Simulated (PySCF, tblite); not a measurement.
# PbN2H4: diradical character, part 3 of 4

tblite 0.8.0 and PySCF 2.14.0. Atoms count from 0. Earlier steps stand in the parts before.

## 16. Diradical character: HF/def2-SVP, geometry of multiplicity 1

What the job is given:

```
{"job": {"kind": "bs", "xc": "HF", "basis": "def2-SVP", "rks": true, "grid": 1}, "charge": 0, "high_spin_multiplicity": 3}
Pb    -0.160900    -0.183827    -1.867950
N      1.267246    -0.029723    -0.048745
N     -1.273547     0.020467     0.154048
H      1.311121    -0.796985     0.624127
H      1.325763     0.843927     0.477150
H     -1.223871     0.898075     0.674173
H     -1.239245    -0.742223     0.832540
```

Method: HF/def2-SVP high-spin, broken-symmetry and restricted single points, gas phase.

Output:

```text
high-spin state, multiplicity 3
final grid: 58456 points
cycle   1  E = -302.2945983127  dE = -2.415e+01  |g| = 1.012e+00  |ddm| = 9.167e+00
cycle   2  E = -302.8351467365  dE = -5.405e-01  |g| = 4.015e-01  |ddm| = 2.678e+00
cycle   3  E = -302.8990148543  dE = -6.387e-02  |g| = 5.293e-02  |ddm| = 5.503e-01
cycle   4  E = -302.9022039570  dE = -3.189e-03  |g| = 2.600e-02  |ddm| = 8.826e-02
cycle   5  E = -302.9031274114  dE = -9.235e-04  |g| = 1.464e-02  |ddm| = 4.494e-02
cycle   6  E = -302.9035692591  dE = -4.418e-04  |g| = 7.221e-03  |ddm| = 3.558e-02
cycle   7  E = -302.9037586896  dE = -1.894e-04  |g| = 3.028e-03  |ddm| = 2.979e-02
cycle   8  E = -302.9037952001  dE = -3.651e-05  |g| = 1.175e-03  |ddm| = 1.421e-02
cycle   9  E = -302.9038010083  dE = -5.808e-06  |g| = 4.362e-04  |ddm| = 5.786e-03
cycle  10  E = -302.9038016853  dE = -6.770e-07  |g| = 2.995e-04  |ddm| = 1.619e-03
cycle  11  E = -302.9038018703  dE = -1.851e-07  |g| = 1.688e-04  |ddm| = 7.084e-04
cycle  12  E = -302.9038020200  dE = -1.497e-07  |g| = 1.475e-04  |ddm| = 7.722e-04
cycle  13  E = -302.9038021061  dE = -8.602e-08  |g| = 1.445e-04  |ddm| = 4.168e-04
cycle  14  E = -302.9038021459  dE = -3.989e-08  |g| = 1.457e-04  |ddm| = 1.868e-04
cycle  15  E = -302.9038019431  dE =  2.028e-07  |g| = 1.360e-04  |ddm| = 9.775e-04
cycle  16  E = -302.9038010736  dE =  8.695e-07  |g| = 8.269e-05  |ddm| = 5.581e-03
cycle  17  E = -302.9038007026  dE =  3.710e-07  |g| = 3.087e-05  |ddm| = 5.283e-03
cycle  18  E = -302.9038006776  dE =  2.495e-08  |g| = 1.574e-05  |ddm| = 1.458e-03
cycle  19  E = -302.9038006771  dE =  4.895e-10  |g| = 8.574e-06  |ddm| = 2.019e-04
converged SCF energy = -302.9038006771

broken-symmetry state, M_S = 0, start: spins of the second site flipped
final grid: 28792 points
cycle   1  E = -302.9005249633  dE = -1.666e-02  |g| = 5.163e-02  |ddm| = 1.675e-01
cycle   2  E = -302.9039373766  dE = -3.412e-03  |g| = 2.694e-02  |ddm| = 7.463e-02
cycle   3  E = -302.9053881618  dE = -1.451e-03  |g| = 1.005e-02  |ddm| = 7.357e-02
cycle   4  E = -302.9055562013  dE = -1.680e-04  |g| = 5.736e-03  |ddm| = 2.145e-02
cycle   5  E = -302.9056432322  dE = -8.703e-05  |g| = 2.126e-03  |ddm| = 2.154e-02
cycle   6  E = -302.9056582917  dE = -1.506e-05  |g| = 7.762e-04  |ddm| = 9.716e-03
cycle   7  E = -302.9056596827  dE = -1.391e-06  |g| = 4.668e-04  |ddm| = 2.182e-03
cycle   8  E = -302.9056602787  dE = -5.960e-07  |g| = 2.149e-04  |ddm| = 1.582e-03
cycle   9  E = -302.9056604487  dE = -1.700e-07  |g| = 1.098e-04  |ddm| = 8.407e-04
cycle  10  E = -302.9056605011  dE = -5.244e-08  |g| = 4.925e-05  |ddm| = 5.389e-04
cycle  11  E = -302.9056605107  dE = -9.585e-09  |g| = 3.517e-05  |ddm| = 1.972e-04
converged SCF energy = -302.9056605107

<S^2> high spin = 2.0854, broken symmetry = 1.0945
E(HS) - E(BS) = 408.19 cm-1
J_noodleman = -408.19 cm-1
J_unprojected = -204.09 cm-1
J_yamaguchi = -411.91 cm-1

restricted closed-shell singlet
final grid: 28792 points
cycle   1  E = -302.8397503054  dE = -5.451e-02  |g| = 3.604e-01  |ddm| = 9.626e-01
cycle   2  E = -302.8567249889  dE = -1.697e-02  |g| = 2.438e-01  |ddm| = 4.997e-01
cycle   3  E = -302.8702242751  dE = -1.350e-02  |g| = 1.440e-02  |ddm| = 1.978e-01
cycle   4  E = -302.8704508671  dE = -2.266e-04  |g| = 4.892e-03  |ddm| = 4.705e-02
cycle   5  E = -302.8704817073  dE = -3.084e-05  |g| = 1.386e-03  |ddm| = 2.062e-02
cycle   6  E = -302.8704851802  dE = -3.473e-06  |g| = 5.319e-04  |ddm| = 7.031e-03
cycle   7  E = -302.8704858013  dE = -6.211e-07  |g| = 2.965e-04  |ddm| = 2.697e-03
cycle   8  E = -302.8704859847  dE = -1.834e-07  |g| = 1.345e-04  |ddm| = 1.680e-03
cycle   9  E = -302.8704860091  dE = -2.437e-08  |g| = 2.970e-05  |ddm| = 7.015e-04
cycle  10  E = -302.8704860099  dE = -8.582e-10  |g| = 8.688e-06  |ddm| = 9.303e-05
converged SCF energy = -302.8704860099
```

Run time: 1.1 s. Hardware: 1 thread of Arm Neoverse V1, shared host; peak memory 0.47 GiB.

From this job:

```csv
quantity,value
J (Yamaguchi),-412 cm⁻¹
"low less high spin, projected",-2.5 kcal/mol
closed shell less high spin (no spin gap: the broken-symmetry state lies far lower),20.9 kcal/mol
```

## 17. Diradical character: wB97X/def2-SVP, geometry of multiplicity 1

Settings changed since step 16:

```diff
@@ -1,2 +1,2 @@
-{"job": {"kind": "bs", "xc": "HF", "basis": "def2-SVP", "rks": true, "grid": 1}, "charge": 0, "high_spin_multiplicity": 3}
+{"job": {"kind": "bs", "xc": "wB97X", "basis": "def2-SVP", "rks": true, "grid": 1}, "charge": 0, "high_spin_multiplicity": 3}
 Pb    -0.160900    -0.183827    -1.867950
```

Method: wB97X/def2-SVP high-spin, broken-symmetry and restricted single points, gas phase.

Output:

```text
high-spin state, multiplicity 3
final grid: 28792 points
cycle   1  E = -304.6130337473  dE = -1.588e-02  |g| = 4.135e-02  |ddm| = 2.859e-01
cycle   2  E = -304.6144032017  dE = -1.369e-03  |g| = 2.969e-02  |ddm| = 8.083e-02
cycle   3  E = -304.6149095032  dE = -5.063e-04  |g| = 9.527e-03  |ddm| = 2.994e-02
cycle   4  E = -304.6150992374  dE = -1.897e-04  |g| = 2.784e-03  |ddm| = 2.893e-02
cycle   5  E = -304.6151258077  dE = -2.657e-05  |g| = 1.834e-03  |ddm| = 1.159e-02
cycle   6  E = -304.6151295666  dE = -3.759e-06  |g| = 7.615e-04  |ddm| = 2.981e-03
cycle   7  E = -304.6151312172  dE = -1.651e-06  |g| = 3.813e-04  |ddm| = 2.349e-03
cycle   8  E = -304.6151316368  dE = -4.195e-07  |g| = 1.378e-04  |ddm| = 1.361e-03
cycle   9  E = -304.6151317127  dE = -7.590e-08  |g| = 7.208e-05  |ddm| = 6.331e-04
cycle  10  E = -304.6151317292  dE = -1.650e-08  |g| = 4.651e-05  |ddm| = 2.519e-04
cycle  11  E = -304.6151317383  dE = -9.135e-09  |g| = 2.409e-05  |ddm| = 2.276e-04
converged SCF energy = -304.6151317383

broken-symmetry state, M_S = 0, start: spins of the second site flipped
final grid: 28792 points
cycle   1  E = -304.6144465528  dE = -3.759e-03  |g| = 1.998e-02  |ddm| = 7.921e-02
cycle   2  E = -304.6150264868  dE = -5.799e-04  |g| = 8.773e-03  |ddm| = 3.098e-02
cycle   3  E = -304.6151899685  dE = -1.635e-04  |g| = 2.373e-03  |ddm| = 2.491e-02
cycle   4  E = -304.6151981643  dE = -8.196e-06  |g| = 1.460e-03  |ddm| = 5.284e-03
cycle   5  E = -304.6152012111  dE = -3.047e-06  |g| = 3.093e-04  |ddm| = 3.710e-03
cycle   6  E = -304.6152016024  dE = -3.913e-07  |g| = 1.285e-04  |ddm| = 1.451e-03
cycle   7  E = -304.6152016743  dE = -7.190e-08  |g| = 9.888e-05  |ddm| = 4.924e-04
cycle   8  E = -304.6152017129  dE = -3.860e-08  |g| = 6.642e-05  |ddm| = 3.537e-04
cycle   9  E = -304.6152017519  dE = -3.897e-08  |g| = 4.054e-05  |ddm| = 4.810e-04
cycle  10  E = -304.6152017769  dE = -2.505e-08  |g| = 3.416e-05  |ddm| = 3.893e-04
cycle  11  E = -304.6152018120  dE = -3.512e-08  |g| = 2.442e-05  |ddm| = 6.999e-04
cycle  12  E = -304.6152018407  dE = -2.861e-08  |g| = 1.036e-05  |ddm| = 1.033e-03
cycle  13  E = -304.6152018445  dE = -3.880e-09  |g| = 1.957e-06  |ddm| = 4.950e-04
converged SCF energy = -304.6152018445

<S^2> high spin = 2.0186, broken symmetry = 1.0184
E(HS) - E(BS) = 15.39 cm-1
J_noodleman = -15.39 cm-1
J_unprojected = -7.69 cm-1
J_yamaguchi = -15.38 cm-1

restricted closed-shell singlet
final grid: 28792 points
cycle   1  E = -304.5159432060  dE =  4.620e-03  |g| = 6.151e-01  |ddm| = 1.196e+00
cycle   2  E = -304.5017861531  dE =  1.416e-02  |g| = 6.887e-01  |ddm| = 1.032e+00
cycle   3  E = -304.6053777281  dE = -1.036e-01  |g| = 1.874e-02  |ddm| = 5.135e-01
cycle   4  E = -304.6054987599  dE = -1.210e-04  |g| = 3.919e-03  |ddm| = 3.509e-02
cycle   5  E = -304.6055106860  dE = -1.193e-05  |g| = 1.411e-03  |ddm| = 1.195e-02
cycle   6  E = -304.6055142761  dE = -3.590e-06  |g| = 6.435e-04  |ddm| = 6.686e-03
cycle   7  E = -304.6055160314  dE = -1.755e-06  |g| = 5.442e-04  |ddm| = 4.248e-03
cycle   8  E = -304.6055170632  dE = -1.032e-06  |g| = 4.710e-04  |ddm| = 2.594e-03
cycle   9  E = -304.6055183491  dE = -1.286e-06  |g| = 4.563e-04  |ddm| = 3.281e-03
cycle  10  E = -304.6055199086  dE = -1.559e-06  |g| = 4.579e-04  |ddm| = 3.957e-03
cycle  11  E = -304.6055187028  dE =  1.206e-06  |g| = 4.535e-04  |ddm| = 3.054e-03
cycle  12  E = -304.6055113380  dE =  7.365e-06  |g| = 4.522e-04  |ddm| = 1.975e-02
cycle  13  E = -304.6054967501  dE =  1.459e-05  |g| = 7.217e-04  |ddm| = 4.701e-02
cycle  14  E = -304.6054995366  dE = -2.787e-06  |g| = 6.951e-04  |ddm| = 1.023e-02
cycle  15  E = -304.6054984592  dE =  1.077e-06  |g| = 4.286e-04  |ddm| = 4.524e-03
cycle  16  E = -304.6054738832  dE =  2.458e-05  |g| = 4.000e-03  |ddm| = 1.184e-01
cycle  17  E = -304.6054730524  dE =  8.308e-07  |g| = 4.436e-03  |ddm| = 6.340e-03
cycle  18  E = -304.6054743543  dE = -1.302e-06  |g| = 3.617e-03  |ddm| = 1.568e-02
cycle  19  E = -304.6054754466  dE = -1.092e-06  |g| = 2.708e-03  |ddm| = 2.078e-02
cycle  20  E = -304.6054763242  dE = -8.777e-07  |g| = 1.456e-03  |ddm| = 4.204e-02
cycle  21  E = -304.6054764608  dE = -1.365e-07  |g| = 1.139e-03  |ddm| = 9.499e-03
cycle  22  E = -304.6054747369  dE =  1.724e-06  |g| = 5.158e-04  |ddm| = 6.057e-02
cycle  23  E = -304.6054615759  dE =  1.316e-05  |g| = 3.582e-03  |ddm| = 6.327e-02
cycle  24  E = -304.6054758386  dE = -1.426e-05  |g| = 2.154e-04  |ddm| = 8.204e-02
cycle  25  E = -304.6054765676  dE = -7.290e-07  |g| = 2.334e-04  |ddm| = 2.334e-02
cycle  26  E = -304.6054768474  dE = -2.798e-07  |g| = 1.805e-04  |ddm| = 1.405e-02
cycle  27  E = -304.6054770235  dE = -1.760e-07  |g| = 1.638e-04  |ddm| = 1.090e-02
cycle  28  E = -304.6054773354  dE = -3.120e-07  |g| = 2.586e-04  |ddm| = 1.964e-02
cycle  29  E = -304.6054770381  dE =  2.973e-07  |g| = 2.214e-04  |ddm| = 1.819e-02
cycle  30  E = -304.6054761265  dE =  9.116e-07  |g| = 5.479e-04  |ddm| = 3.957e-02
cycle  31  E = -304.6054758915  dE =  2.351e-07  |g| = 6.312e-04  |ddm| = 5.776e-03
cycle  32  E = -304.6054763387  dE = -4.473e-07  |g| = 4.661e-04  |ddm| = 1.199e-02
cycle  33  E = -304.6054764299  dE = -9.119e-08  |g| = 4.328e-04  |ddm| = 3.106e-03
cycle  34  E = -304.6054764076  dE =  2.230e-08  |g| = 4.409e-04  |ddm| = 7.869e-04
cycle  35  E = -304.6054764044  dE =  3.278e-09  |g| = 4.420e-04  |ddm| = 1.151e-04
SCF not converged, last energy = -304.6054764044
restart with level shift 0.3
final grid: 28792 points
cycle   1  E = -304.5842963900  dE = -6.373e-02  |g| = 3.164e-01  |ddm| = 7.979e-01
cycle   2  E = -304.5986888567  dE = -1.439e-02  |g| = 1.711e-01  |ddm| = 3.597e-01
cycle   3  E = -304.6050300709  dE = -6.341e-03  |g| = 2.882e-02  |ddm| = 1.110e-01
cycle   4  E = -304.6054110704  dE = -3.810e-04  |g| = 8.472e-03  |ddm| = 4.540e-02
cycle   5  E = -304.6054803027  dE = -6.923e-05  |g| = 3.862e-03  |ddm| = 2.474e-02
cycle   6  E = -304.6054970750  dE = -1.677e-05  |g| = 1.941e-03  |ddm| = 1.251e-02
cycle   7  E = -304.6055011565  dE = -4.081e-06  |g| = 9.619e-04  |ddm| = 5.938e-03
cycle   8  E = -304.6055023209  dE = -1.164e-06  |g| = 5.355e-04  |ddm| = 2.820e-03
cycle   9  E = -304.6055027931  dE = -4.722e-07  |g| = 3.839e-04  |ddm| = 1.503e-03
cycle  10  E = -304.6055031613  dE = -3.682e-07  |g| = 3.514e-04  |ddm| = 1.210e-03
...
cycle  35  E = -304.6054767268  dE = -1.176e-06  |g| = 7.930e-04  |ddm| = 1.418e-02
cycle  36  E = -304.6054766180  dE =  1.088e-07  |g| = 1.119e-03  |ddm| = 9.971e-03
cycle  37  E = -304.6054768634  dE = -2.454e-07  |g| = 8.398e-04  |ddm| = 4.365e-03
cycle  38  E = -304.6054770179  dE = -1.545e-07  |g| = 6.132e-04  |ddm| = 2.020e-03
cycle  39  E = -304.6054770934  dE = -7.553e-08  |g| = 2.057e-04  |ddm| = 2.914e-03
cycle  40  E = -304.6054770339  dE =  5.957e-08  |g| = 1.662e-04  |ddm| = 3.973e-03
cycle  41  E = -304.6054769418  dE =  9.208e-08  |g| = 3.322e-04  |ddm| = 4.059e-03
cycle  42  E = -304.6054770056  dE = -6.379e-08  |g| = 4.603e-05  |ddm| = 1.273e-03
cycle  43  E = -304.6054770249  dE = -1.936e-08  |g| = 7.545e-05  |ddm| = 1.350e-03
cycle  44  E = -304.6054770292  dE = -4.266e-09  |g| = 2.943e-05  |ddm| = 1.798e-04
level shift removed, Fock matrix diagonalised once more
converged SCF energy = -304.6054770292
```

Run time: 12 s. Hardware: 1 thread of Arm Neoverse V1, shared host; peak memory 0.47 GiB.

Key values:

```csv
quantity,value
J (Yamaguchi),-15 cm⁻¹
"low less high spin, projected",-0.1 kcal/mol
closed shell less high spin (no spin gap: the broken-symmetry state lies far lower),6.1 kcal/mol
```

## 18. Diradical character: LC-wPBE/def2-SVP, geometry of multiplicity 1

Settings changed since step 17:

```diff
@@ -1,2 +1,2 @@
-{"job": {"kind": "bs", "xc": "wB97X", "basis": "def2-SVP", "rks": true, "grid": 1}, "charge": 0, "high_spin_multiplicity": 3}
+{"job": {"kind": "bs", "xc": "LC-wPBE", "basis": "def2-SVP", "rks": true, "grid": 1}, "charge": 0, "high_spin_multiplicity": 3}
 Pb    -0.160900    -0.183827    -1.867950
```

Method: LC-wPBE/def2-SVP high-spin, broken-symmetry and restricted single points, gas phase.

Output:

```text
high-spin state, multiplicity 3
final grid: 28792 points
cycle   1  E = -304.5736655728  dE = -1.745e-02  |g| = 4.747e-02  |ddm| = 3.352e-01
cycle   2  E = -304.5752370075  dE = -1.571e-03  |g| = 3.387e-02  |ddm| = 9.608e-02
cycle   3  E = -304.5758732659  dE = -6.363e-04  |g| = 1.020e-02  |ddm| = 3.381e-02
cycle   4  E = -304.5760973641  dE = -2.241e-04  |g| = 3.205e-03  |ddm| = 3.352e-02
cycle   5  E = -304.5761347132  dE = -3.735e-05  |g| = 1.540e-03  |ddm| = 1.477e-02
cycle   6  E = -304.5761383844  dE = -3.671e-06  |g| = 8.643e-04  |ddm| = 3.420e-03
cycle   7  E = -304.5761402732  dE = -1.889e-06  |g| = 4.834e-04  |ddm| = 2.521e-03
cycle   8  E = -304.5761408766  dE = -6.033e-07  |g| = 1.781e-04  |ddm| = 1.612e-03
cycle   9  E = -304.5761410462  dE = -1.697e-07  |g| = 1.060e-04  |ddm| = 8.147e-04
cycle  10  E = -304.5761410903  dE = -4.403e-08  |g| = 6.814e-05  |ddm| = 4.401e-04
cycle  11  E = -304.5761411393  dE = -4.902e-08  |g| = 3.878e-05  |ddm| = 3.674e-04
cycle  12  E = -304.5761411485  dE = -9.184e-09  |g| = 1.512e-05  |ddm| = 2.940e-04
converged SCF energy = -304.5761411485

broken-symmetry state, M_S = 0, start: spins of the second site flipped
final grid: 28792 points
cycle   1  E = -304.5757619627  dE = -5.142e-03  |g| = 2.320e-02  |ddm| = 1.262e-01
cycle   2  E = -304.5765631550  dE = -8.012e-04  |g| = 1.002e-02  |ddm| = 4.808e-02
cycle   3  E = -304.5767827778  dE = -2.196e-04  |g| = 2.733e-03  |ddm| = 3.428e-02
cycle   4  E = -304.5767957579  dE = -1.298e-05  |g| = 1.736e-03  |ddm| = 6.764e-03
cycle   5  E = -304.5768005599  dE = -4.802e-06  |g| = 3.992e-04  |ddm| = 4.921e-03
cycle   6  E = -304.5768010998  dE = -5.400e-07  |g| = 1.602e-04  |ddm| = 1.798e-03
cycle   7  E = -304.5768011748  dE = -7.500e-08  |g| = 1.135e-04  |ddm| = 5.715e-04
cycle   8  E = -304.5768011925  dE = -1.771e-08  |g| = 5.960e-05  |ddm| = 2.627e-04
cycle   9  E = -304.5768012044  dE = -1.188e-08  |g| = 1.992e-05  |ddm| = 2.750e-04
cycle  10  E = -304.5768012074  dE = -2.978e-09  |g| = 1.116e-05  |ddm| = 1.261e-04
converged SCF energy = -304.5768012074

<S^2> high spin = 2.0214, broken symmetry = 1.0257
E(HS) - E(BS) = 144.87 cm-1
J_noodleman = -144.87 cm-1
J_unprojected = -72.43 cm-1
J_yamaguchi = -145.49 cm-1

restricted closed-shell singlet
final grid: 28792 points
cycle   1  E = -304.4843203558  dE = -6.470e-03  |g| = 5.849e-01  |ddm| = 1.149e+00
cycle   2  E = -304.4783715035  dE =  5.949e-03  |g| = 6.275e-01  |ddm| = 9.477e-01
cycle   3  E = -304.5630157836  dE = -8.464e-02  |g| = 1.574e-02  |ddm| = 4.629e-01
cycle   4  E = -304.5631089024  dE = -9.312e-05  |g| = 3.788e-03  |ddm| = 2.931e-02
cycle   5  E = -304.5631220079  dE = -1.311e-05  |g| = 1.419e-03  |ddm| = 1.287e-02
cycle   6  E = -304.5631252652  dE = -3.257e-06  |g| = 5.085e-04  |ddm| = 6.910e-03
cycle   7  E = -304.5631259707  dE = -7.055e-07  |g| = 3.445e-04  |ddm| = 3.114e-03
cycle   8  E = -304.5631261595  dE = -1.888e-07  |g| = 1.899e-04  |ddm| = 1.321e-03
cycle   9  E = -304.5631262719  dE = -1.123e-07  |g| = 9.801e-05  |ddm| = 1.276e-03
cycle  10  E = -304.5631263267  dE = -5.483e-08  |g| = 6.377e-05  |ddm| = 9.648e-04
cycle  11  E = -304.5631263556  dE = -2.887e-08  |g| = 5.475e-05  |ddm| = 6.004e-04
cycle  12  E = -304.5631263993  dE = -4.372e-08  |g| = 4.334e-05  |ddm| = 1.060e-03
cycle  13  E = -304.5631264519  dE = -5.261e-08  |g| = 1.779e-05  |ddm| = 2.158e-03
cycle  14  E = -304.5631264596  dE = -7.748e-09  |g| = 4.150e-06  |ddm| = 1.081e-03
converged SCF energy = -304.5631264596
```

Wall time 11 s (1 thread of Arm Neoverse V1, shared host); peak memory 0.47 GiB.

In short:

```csv
quantity,value
J (Yamaguchi),-145 cm⁻¹
"low less high spin, projected",-0.8 kcal/mol
closed shell less high spin (no spin gap: the broken-symmetry state lies far lower),8.2 kcal/mol
```

## 19. Diradical character: CASSCF and SC-NEVPT2/def2-SVP (4,4), geometry of multiplicity 1

Settings changed since step 18:

```diff
@@ -1,2 +1,2 @@
-{"job": {"kind": "bs", "xc": "LC-wPBE", "basis": "def2-SVP", "rks": true, "grid": 1}, "charge": 0, "high_spin_multiplicity": 3}
+{"job": {"kind": "cas", "basis": "def2-SVP", "active": "natural", "max": 6, "thr": 0.006, "orbitals": "low", "conv": 0.003}, "charge": 0, "high_spin_multiplicity": 3}
 Pb    -0.160900    -0.183827    -1.867950
```

With the program's defaults for keys left out, this is: CASSCF and SC-NEVPT2/def2-SVP spin states, gas phase.

Output:

```text
start orbitals: natural orbitals of the high-spin HF determinant (converged)
active space: 4 electrons in 4 orbitals, 18 closed; orbitals optimised for multiplicities 1
macro   0  E = -302.9098640750  dE =  0.000e+00  |g| = 6.405e-02
macro   1  E = -302.9146964642  dE = -4.832e-03  |g| = 3.564e-02
macro   2  E = -302.9150994178  dE = -4.030e-04  |g| = 1.261e-02
macro   3  E = -302.9151657257  dE = -6.631e-05  |g| = 5.599e-03
macro   4  E = -302.9151827918  dE = -1.707e-05  |g| = 3.294e-03
macro   5  E = -302.9151919114  dE = -9.120e-06  |g| = 2.230e-03
macro   6  E = -302.9151942849  dE = -2.374e-06  |g| = 1.369e-03
CASSCF converged, mean energy = -302.9151942849
2S+1 = 3  root 0  E(CAS) = -302.91312622  E(NEVPT2) = -303.34681472  occupations 1.957 1.000 1.000 0.043
2S+1 = 3  root 1  E(CAS) = -302.76205810  E(NEVPT2) = -303.23334015  occupations 1.806 1.086 1.000 0.108
2S+1 = 1  root 0  E(CAS) = -302.91519428  E(NEVPT2) = -303.34761649  occupations 1.955 1.006 0.994 0.045
2S+1 = 1  root 1  E(CAS) = -302.79854118  E(NEVPT2) = -303.34545863  occupations 1.996 1.972 0.028 0.004
2S+1 = 1  root 2  E(CAS) = -302.75373273  E(NEVPT2) = -303.23064071  occupations 1.829 1.077 1.000 0.094
D(spin-spin) = -0.0311 cm-1, E/D = 0.010
```

Run time: 2.1 s. Hardware: 1 thread of Arm Neoverse V1, shared host; peak memory 0.47 GiB.

J and the spin gap of this run are not to be taken as properties: the orbitals were optimised for multiplicity 1 alone, so the other state lies too high.

(Continued in part 4 of 4.)
